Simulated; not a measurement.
This script for a rigid scan of one bond length of CH4AsFSi, SMILES FC1[SiH2][AsH]1 with the program, Python API holds a mistake.

The script reads `ch4asfsi.xyz`:
```text
8

F    -1.50340    1.13100   -0.66870
C    -0.60880    0.16740   -0.65360
Si    0.73390    0.53250    0.49910
As   -0.85470   -1.09390    0.78410
H    -0.32350   -0.27930   -1.64870
H     0.55520    1.72930    1.35990
H     2.09000   -0.06710    0.16930
H     0.00350   -2.17690    0.10270
```

Script `ch4asfsi.py`:
```python
# -*- coding: utf-8 -*-
import dft
import matplotlib.pyplot as plt
import numpy as np

ch4asfsi = dft.Crystal.molecule_from_extxyz("ch4asfsi.xyz")

symbols = [site.symbol for site in ch4asfsi.cartesian_sites]
start = np.array([site.position_ang for site in ch4asfsi.cartesian_sites])
axis = (start[5] - start[2]) / np.linalg.norm(start[5] - start[2])
moving = [5]
lengths, energies = [1.307, 1.366, 1.426, 1.485, 1.544, 1.604, 1.663, 1.752], []
for length in lengths:
    xyz = start.copy()
    xyz[moving] += (length - np.linalg.norm(start[5] - start[2])) * axis
    point = dft.Crystal.molecule()
    for symbol, xyz in zip(symbols, xyz):
        point = point.atom(symbol, xyz.tolist())
    model = point
    model = model.basis(gaussian="def2-SVP")
    model = model.functional("R2SCAN0")
    data = model.run(threads=1, backend="cpu").report
    energies.append(data["free_energy_ev"])
    print(f"r = {length:6.3f} A  E = {energies[-1]:.5f} eV  <S^2> = {abs(data['mean_field']['state']['spin_squared']):.3f}")

fit = np.polynomial.Polynomial.fit(lengths, np.array(energies) - min(energies), 4).convert()
roots = [r.real for r in fit.deriv().roots() if abs(r.imag) < 1e-9 and fit.deriv(2)(r.real) > 0]
r_e = min(roots, key=lambda r: abs(r - lengths[int(np.argmin(energies))]))
print(f"minimum of the fit at {r_e:.4f} A, force constant {fit.deriv(2)(r_e):.2f} eV/A^2")
plt.figure(figsize=(4.5, 3))
plt.plot(lengths, np.array(energies) - min(energies), "o-")
plt.xlabel("bond length (A)")
plt.ylabel("E - E(min) (eV)")
plt.tight_layout()
plt.savefig("scan.png", dpi=100)
```

Running `python ch4asfsi.py` prints:
```text
Traceback (most recent call last):
  File "ch4asfsi.py", line 20, in <module>
    model = model.basis(gaussian="def2-SVP")
            ^^^^^^^^^^^
AttributeError: 'Crystal' object has no attribute 'basis'
```

Find the fault and give the corrected script.

The fault: settings are called on the crystal, without .calculation(). The change:

```diff
--- before
+++ after
@@ -18,3 +18,3 @@
         point = point.atom(symbol, xyz.tolist())
-    model = point
+    model = point.calculation()
     model = model.basis(gaussian="def2-SVP")
```

The mended script runs so:

`python ch4asfsi.py` gives:
```text
r =  1.307 A  E = -72519.44556 eV  <S^2> = 0.000
r =  1.366 A  E = -72519.66180 eV  <S^2> = 0.000
r =  1.426 A  E = -72519.77144 eV  <S^2> = 0.000
r =  1.485 A  E = -72519.79454 eV  <S^2> = 0.000
r =  1.544 A  E = -72519.75262 eV  <S^2> = 0.000
r =  1.604 A  E = -72519.65889 eV  <S^2> = 0.000
r =  1.663 A  E = -72519.52868 eV  <S^2> = 0.000
r =  1.752 A  E = -72519.28159 eV  <S^2> = 0.000
minimum of the fit at 1.4740 A, force constant 19.63 eV/A^2
```

What to keep in mind:
- Total energies depend on the basis set; only differences at equal settings carry meaning.
- The rest of the molecule is held rigid at a force-field or estimated start geometry, and the basis set is modest; single-reference methods fail as a bond breaks.
- The orbitals are restricted, so S² is zero by construction.
- Finished in 25 s on 1 thread of Intel(R) Xeon(R) 6975P-C (Granite Rapids), with other jobs on the host, peak memory 0.34 GiB.

(A comment or docstring line of the script was reworded after the run, the code is as it ran; lines on the test bed's own set-up are left out of the output.)
